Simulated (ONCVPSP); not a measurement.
**Pseudopotential generation for tellurium: ONCV, PBE**

Task: generate the file, and judge it by its errors in other configurations, its logarithmic derivatives, its ghosts and its cutoff.

Method: ONCVPSP 4.0.1.1 (patched build), PBE, scalar-relativistic.

### Step 1. Settings

Typed settings, in words:

* element: tellurium (Te, Z = 52)
* type: optimised norm-conserving Vanderbilt (ONCV)
* frozen core: [Kr]
* valence charge: 16
* reference configuration: 4d10 5s2 5p4
* partial waves: 5s: rc 1.80 bohr, ncon 3, nbas 7, qcut 3.2 1/bohr, 1 projector; 5p: rc 2.10 bohr, ncon 4, nbas 8, qcut 3.5 1/bohr, 2 projectors, debl 2.2 Ha; 4d: rc 1.20 bohr, ncon 4, nbas 9, qcut 12.1 1/bohr, 2 projectors, debl 1.4 Ha
* local potential: polynomial inside 0.80 bohr (lpopt 5, dvloc0 3 Ha)
* core correction: not asked for

The nodes and maxima of the atom's own shells, from an earlier all-electron run, set the scale for the radii.

All-electron outer shells of the reference configuration (PBE, scalar-relativistic, ld1.x):

```tsv
shell	level (eV)	outermost node (bohr)	outermost maximum (bohr)
4s	-164.39	0.38	0.70
4p	-114.41	0.38	0.74
4d	-41.65	0.36	0.81
5s	-15.11	0.91	1.80
5p	-5.95	1.00	2.17
```

### Step 2. Generation

Te.dat reads:

```
# ATOM AND REFERENCE CONFIGURATION
# atsym  z   nc   nv     iexc    psfile
  Te 52.00    8    3        4      upf
#
#   n    l    f
    1    0    2.00
    2    0    2.00
    2    1    6.00
    3    0    2.00
    3    1    6.00
    3    2   10.00
    4    0    2.00
    4    1    6.00
    4    2   10.00
    5    0    2.00
    5    1    4.00
#
# PSEUDOPOTENTIAL AND OPTIMIZATION
# lmax
    2
#
#   l,   rc,      ep,       ncon, nbas, qcut
    0    1.80    0.00    3    7    3.20
    1    2.10    0.00    4    8    3.50
    2    1.20    0.00    4    9   12.10
#
# LOCAL POTENTIAL
# lloc, lpopt,  rc(5),   dvloc0
    4    5    0.80    3.00
#
# VANDERBILT-KLEINMAN-BYLANDER PROJECTORs
# l, nproj, debl
    0    1    1.10
    1    2    2.20
    2    2    1.40
#
# MODEL CORE CHARGE
# icmod, fcfact, rcfact
    0    0.00    0.00
#
# LOG DERIVATIVE ANALYSIS
# epsh1, epsh2, depsh
   -3.00    5.00    0.02
#
# OUTPUT GRID
# rlmax, drl
    6.00    0.01
#
# TEST CONFIGURATIONS
# ncnf
    4
# nvcnf
#   n    l    f
    3
    4    2   10.00
    5    0    2.00
    5    1    3.00
#
    3
    4    2   10.00
    5    0    2.00
    5    1    2.00
#
    3
    4    2   10.00
    5    0    2.00
    5    1    1.00
#
    3
    4    2   10.00
    5    0    1.00
    5    1    5.00
#
```

Command:

```console
$ oncvpsp.x < Te.dat > Te.out
```

Output in Te.out (without the consistency checks and plot data):

```text
ONCVPSP  (Optimized Norm-Conservinng Vanderbilt PSeudopotential)
scalar-relativistic version 4.0.1.1, modified

#   n    l    f        energy (Ha)
    1    0    2.00    -1.1623554E+03
    2    0    2.00    -1.7824669E+02
    2    1    6.00    -1.6000618E+02
    3    0    2.00    -3.5471808E+01
    3    1    6.00    -2.9543182E+01
    3    2   10.00    -2.0581524E+01
    4    0    2.00    -6.0411404E+00
    4    1    6.00    -4.2044566E+00
    4    2   10.00    -1.5307180E+00
    5    0    2.00    -5.5523108E-01
    5    1    4.00    -2.1877984E-01

Reference configufation results
  iterations    25
  all-electron total energy (Ha)   -6.79448158D+03

Begin loop to  construct optimized pseudo wave functions
and semi-local pseudopoentials for all angular momenta

Calculating optimized projector #   1

 for l=   0

    Fraction of norm inside rc  0.378913
    Optimizing pswf for qcut=   3.20 a_B^-1,  ecut=   5.12 Ha
    Residual kinetic energy error=  7.86D-03 Ha

    Energy error per electron        Cutoff
         Ha          eV             Ha
         0.01000     0.27211        4.94
         0.00100     0.02721       23.25
         0.00010     0.00272       44.92
         0.00001     0.00027       94.95

   Wellstate for l =  1  n =  7
     eigenvalue =   1.9812
     asymptotic potential =   2.4812
     half-point radius =  4.2797

Calculating optimized projector #   1

 for l=   1

    Fraction of norm inside rc  0.319578
    Optimizing pswf for qcut=   3.49 a_B^-1,  ecut=   6.10 Ha
    Residual kinetic energy error=  1.65D-03 Ha

    Energy error per electron        Cutoff
         Ha          eV             Ha
         0.01000     0.27211        1.99
         0.00100     0.02721        7.31
         0.00010     0.00272       37.20
         0.00001     0.00027       46.06

Calculating optimized projector #   2

 for l=   1

    Fraction of norm inside rc  0.122259
    Optimizing pswf for qcut=   3.49 a_B^-1,  ecut=   6.10 Ha
    Residual kinetic energy error=  1.41D-02 Ha

    Energy error per electron        Cutoff
         Ha          eV             Ha
         0.01000     0.27211        6.51
         0.00100     0.02721       13.88
         0.00010     0.00272       36.19
         0.00001     0.00027       59.30

WARNING wellstate: negative energy specified for n= 5 l=  2
WARNING scattering state with energy  0.25000000
WARNING will be used for the first projector

   Wellstate for l =  2  n =  5
     eigenvalue =   0.2500
     asymptotic potential =   0.7500
     half-point radius =  5.4386

Calculating optimized projector #   1

 for l=   2

    Fraction of norm inside rc  0.761090
    Optimizing pswf for qcut=  12.08 a_B^-1,  ecut=  73.01 Ha
    Residual kinetic energy error=  1.02D-06 Ha

    Energy error per electron        Cutoff
         Ha          eV             Ha
         0.01000     0.27211       41.57
         0.00100     0.02721       51.75
         0.00010     0.00272       60.02
         0.00001     0.00027       66.95

Calculating optimized projector #   2

 for l=   2

    Fraction of norm inside rc  0.031545
    Optimizing pswf for qcut=  12.08 a_B^-1,  ecut=  73.01 Ha
    Residual kinetic energy error=  1.42D-07 Ha

    Energy error per electron        Cutoff
         Ha          eV             Ha
         0.01000     0.27211       29.31
         0.00100     0.02721       41.72
         0.00010     0.00272       52.32
         0.00001     0.00027       60.87

Construct Vanderbilt / Kleinmman-Bylander projectors

B matrix Hermiticity error, ll=   1
   1   2   -1.3433E-04

  Orthonormal projector coefficients  9.7428E+00  8.3100E-01

B matrix Hermiticity error, ll=   2
   1   2    1.9887E-04

  Orthonormal projector coefficients  6.0755E+00  8.8951E-01

Pseudoatom total energy  -94.387735

Diagnostic tests using Vanderbilt-Kleinman-Bylander pseudopotentials
  1 or more projectors used as specified by nproj input data

   l    rcore       rmatch      e in        delta e   norm test  slope test

   0   1.8066229   1.8614759  -0.5552311   0.0000779   1.0000148   1.0016028

   1   2.1106442   2.1747279  -0.2187798  -0.0000002   1.0000334   1.0007515
   1   2.1106442   2.1747279   1.9812201   0.0000029   1.0002468   1.0002468

   2   1.2028316   1.2393522  -1.5307180   0.0000024   1.0002069   1.0002516
   2   1.2028316   1.2393522   0.2500000   0.0000481   1.0004339   1.0004339

 Testing for bound ghosts
   n   l    E NL Schr. Eq   E Basis Diag.   E Cutoff

       0                      -16.152186     38.28  WARNING - GHOST(-)
   1   0       -0.555153       -0.552472     38.28

       1                       -3.983893     67.54  WARNING - GHOST(-)
   2   1       -0.218780       -0.213583     67.54

   3   2       -1.530716       -1.530250    306.70

 Testing for highly-localized positive-energy ghosts
       l    <radius>/rc     E Basis Diag.   E Cutoff

Test configuration 0

   n   l     f        eae           eps        diff
   1   0  2.0000-1162.35542702
   2   0  2.0000 -178.24669001
   2   1  6.0000 -160.00617970
   3   0  2.0000  -35.47180848
   3   1  6.0000  -29.54318162
   3   2 10.0000  -20.58152409
   4   0  2.0000   -6.04114043
   4   1  6.0000   -4.20445660
   4   2 10.0000   -1.53071796   -1.53071558    2.38D-06
   5   0  2.0000   -0.55523108   -0.55515317    7.79D-05
   5   1  4.0000   -0.21877984   -0.21878000   -1.53D-07

    Total energies and differences
      AE_ref= -6.79448158D+03  AE_tst= -6.79448158D+03  dif=  0.00D+00
      PS_ref= -9.43877347D+01  PS_tst= -9.43877347D+01  dif= -1.56D-13
      PSP excitation error=  1.56D-13

Test configuration 1

   n   l     f        eae           eps        diff
   1   0  2.0000-1162.69189848
   2   0  2.0000 -178.58157394
   2   1  6.0000 -160.34125294
   3   0  2.0000  -35.80595409
   3   1  6.0000  -29.87734254
   3   2 10.0000  -20.91568308
   4   0  2.0000   -6.37386034
   4   1  6.0000   -4.53702394
   4   2 10.0000   -1.86233163   -1.85950459    2.83D-03
   5   0  2.0000   -0.86152193   -0.86111132    4.11D-04
   5   1  3.0000   -0.50283714   -0.50269614    1.41D-04

    Total energies and differences
      AE_ref= -6.79448158D+03  AE_tst= -6.79412405D+03  dif=  3.58D-01
      PS_ref= -9.43877347D+01  PS_tst= -9.40301611D+01  dif=  3.58D-01
      PSP excitation error= -4.22D-05

Test configuration 2

   n   l     f        eae           eps        diff
   1   0  2.0000-1163.08063762
   2   0  2.0000 -178.96723614
   2   1  6.0000 -160.72726474
   3   0  2.0000  -36.19016583
   3   1  6.0000  -30.26158127
   3   2 10.0000  -21.29992836
   4   0  2.0000   -6.75512185
   4   1  6.0000   -4.91791573
   4   2 10.0000   -2.24124864   -2.23339318    7.86D-03
   5   0  2.0000   -1.20225398   -1.20111533    1.14D-03
   5   1  2.0000   -0.81967105   -0.81899730    6.74D-04

    Total energies and differences
      AE_ref= -6.79448158D+03  AE_tst= -6.79346532D+03  dif=  1.02D+00
      PS_ref= -9.43877347D+01  PS_tst= -9.33716146D+01  dif=  1.02D+00
      PSP excitation error=  1.44D-04

Test configuration 3

   n   l     f        eae           eps        diff
   1   0  2.0000-1163.51337061
   2   0  2.0000 -179.39520717
   2   1  6.0000 -161.15576470
   3   0  2.0000  -36.61586663
   3   1  6.0000  -30.68732196
   3   2 10.0000  -21.72568818
   4   0  2.0000   -7.17609758
   4   1  6.0000   -5.33824560
   4   2 10.0000   -2.65840698   -2.64256273    1.58D-02
   5   0  2.0000   -1.56894548   -1.56634024    2.61D-03
   5   1  1.0000   -1.16154976   -1.15942256    2.13D-03

    Total energies and differences
      AE_ref= -6.79448158D+03  AE_tst= -6.79247682D+03  dif=  2.00D+00
      PS_ref= -9.43877347D+01  PS_tst= -9.23841483D+01  dif=  2.00D+00
      PSP excitation error=  1.17D-03

Test configuration 4

   n   l     f        eae           eps        diff
   1   0  2.0000-1162.40812514
   2   0  2.0000 -178.29854128
   2   1  6.0000 -160.05785348
   3   0  2.0000  -35.52435785
   3   1  6.0000  -29.59569651
   3   2 10.0000  -20.63399246
   4   0  2.0000   -6.09306515
   4   1  6.0000   -4.25598683
   4   2 10.0000   -1.58011853   -1.58108308   -9.65D-04
   5   0  1.0000   -0.58277305   -0.58266847    1.05D-04
   5   1  5.0000   -0.23902505   -0.23890795    1.17D-04

    Total energies and differences
      AE_ref= -6.79448158D+03  AE_tst= -6.79414146D+03  dif=  3.40D-01
      PS_ref= -9.43877347D+01  PS_tst= -9.40476382D+01  dif=  3.40D-01
      PSP excitation error=  2.33D-05
```

It took 5.2 s on 1 thread of Neoverse-N1, shared host.

The projector energies used in the d channel were -1.531, 0.250 Ha; the program set a typed value aside.

Partial waves on a coarse radial grid (AE all-electron, PS pseudo):

```
r (bohr)    4d AE   4d PS
   0.105  -0.3792  0.0137
   0.210  -0.5838  0.0986
   0.315  -0.2383  0.2829
   0.420   0.2699  0.5370
   0.525   0.6939  0.7948
   0.630   0.9633  0.9923
   0.735   1.0886  1.0970
   0.840   1.1082  1.1120
   0.945   1.0611  1.0626
   1.050   0.9770  0.9771
   1.155   0.8763  0.8761
   1.260   0.7719  0.7717
   1.365   0.6712  0.6710
   1.470   0.5781  0.5780
   1.575   0.4945  0.4944
   1.680   0.4209  0.4208
   1.785   0.3568  0.3567
   1.890   0.3015  0.3014
   1.995   0.2541  0.2541
   2.100   0.2137  0.2137
   2.205   0.1794  0.1794
   2.310   0.1504  0.1504
   2.415   0.1259  0.1259
   2.520   0.1053  0.1053
   2.625   0.0880  0.0880
   2.730   0.0735  0.0735
```

### Step 3. Transferability, from the output's test configurations

Energies count from the reference configuration 4d10 5s2 5p4; the error is all-electron less pseudo.

```csv
valence configuration,charge,ΔE all-electron (eV),error AE − PS (meV)
4d10 5s2 5p3,+1,9.729,-1.1
4d10 5s2 5p2,+2,27.654,+3.9
4d10 5s2 5p1,+3,54.552,+32
4d10 5s1 5p5,0,9.255,+0.6
```

### Step 4. Scattering by logarithmic derivatives

Taken from the files of the generation run. The phase is arctan(r·R′/R) of the radial function R, unwrapped, with energies in Ha. A pole is an energy at which the radial function vanishes at the test radius. The pseudo phase is shifted by a multiple of π to meet the all-electron one at the reference energy. Levels narrower than the energy grid can be missing from the poles. The last column is the largest difference on the grid between −0.5 and +0.5 Ha.

```tsv
channel	radius (bohr)	reference (Ha)	poles AE	poles PS	window around the reference with phases within 0.05 rad (Ha)	largest difference near zero (rad)
s	1.83	-0.56	2.08	0.23, 2.75	below 0.0	1.845
p	2.14	-0.22	1.63	1.63	below 3.7	0.000
d	1.22	-1.53	0.40	0.40	the whole range	0.000
```

Phases (rad) along the scan:

| E (Ha) | s AE | s PS | d AE | d PS |
| --- | --- | --- | --- | --- |
| -2.98 | 1.171 | 1.148 | 0.052 | 0.052 |
| -2.54 | 1.089 | 1.061 | -0.465 | -0.465 |
| -2.10 | 0.954 | 0.918 | -0.877 | -0.877 |
| -1.66 | 0.698 | 0.652 | -1.134 | -1.134 |
| -1.22 | 0.176 | 0.133 | -1.294 | -1.294 |
| -0.78 | -0.553 | -0.559 | -1.400 | -1.400 |
| -0.34 | -1.016 | -1.021 | -1.477 | -1.477 |
| 0.10 | -1.243 | -1.331 | -1.536 | -1.536 |
| 0.54 | -1.369 | -4.362 | -1.585 | -1.585 |
| 0.98 | -1.448 | -4.517 | -1.628 | -1.628 |
| 1.42 | -1.506 | -4.590 | -1.667 | -1.667 |
| 1.86 | -1.551 | -4.639 | -1.705 | -1.705 |
| 2.30 | -1.589 | -4.678 | -1.744 | -1.744 |
| 2.74 | -1.625 | -4.712 | -1.785 | -1.785 |
| 3.18 | -1.661 | -4.742 | -1.831 | -1.831 |
| 3.62 | -1.702 | -4.772 | -1.885 | -1.886 |
| 4.06 | -1.751 | -4.805 | -1.952 | -1.953 |
| 4.50 | -1.818 | -4.842 | -2.039 | -2.040 |
| 4.94 | -1.922 | -4.889 | -2.158 | -2.159 |

### Step 5. Plane-wave cutoff and ghosts

From the same output: the cutoffs (Ha) at which the residual kinetic energy of the hardest occupied pseudo-wave falls to 1 and 0.1 mHa per electron are 52 Ha and 60 Ha.

The program's own ghost test: GHOST(-) flagged for s at -439.5 eV, p at -108.4 eV; no localised positive-energy state flagged.

Cutoff (Ha) at which the first wave of each channel reaches a given error (Ha per electron):

| error | s | p | d |
| --- | --- | --- | --- |
| 1.0e-02 | 4.9 | 2.0 | 41.6 |
| 3.2e-03 | 9.2 | 5.1 | 46.7 |
| 1.0e-03 | 23.2 | 7.3 | 51.8 |
| 3.2e-04 | 38.3 | 19.0 | 55.9 |
| 1.0e-04 | 44.9 | 37.2 | 60.0 |
| 3.2e-05 | 63.9 | 42.5 | 63.4 |
| 1.0e-05 | 94.9 | 46.1 | 66.9 |

### Step 6. What came out

```
                                                quantity                             value
  cutoffs for 1 and 0.1 mHa per electron, occupied waves                   52 Ha and 60 Ha
                                            bound ghosts  s at -439.52 eV, p at -108.41 eV
                                          GHOST(+) flags                none at low energy
                            largest test error (AE − PS)         +32 meV, for 4d10 5s2 5p1
largest phase difference near zero energy, channels read                         1.845 rad
                 projector energies reset by the program               d: -1.531, 0.250 Ha
```

In words: A bound ghost (s, p) makes it unfit for use: electrons can fall into a state that the atom doesn't have. Close by lies the frozen 4p level (-114.4 eV). By total energies transferability is fair: the largest error is 32 meV on 54.6 eV, for 4d10 5s2 5p1. That test lies far up in energy; among those under 40 eV, nearer to bonding, the largest error is 3.9 meV. It counts as hard, with 52 Ha needed at the looser tolerance. At the looser tolerance the 4d wave is the slowest; 5s needs 23 Ha. The pseudo curves have a pole with no partner nearby in the atom's: s at 0.23 Ha. At positive energy that is a spurious or a displaced resonance.
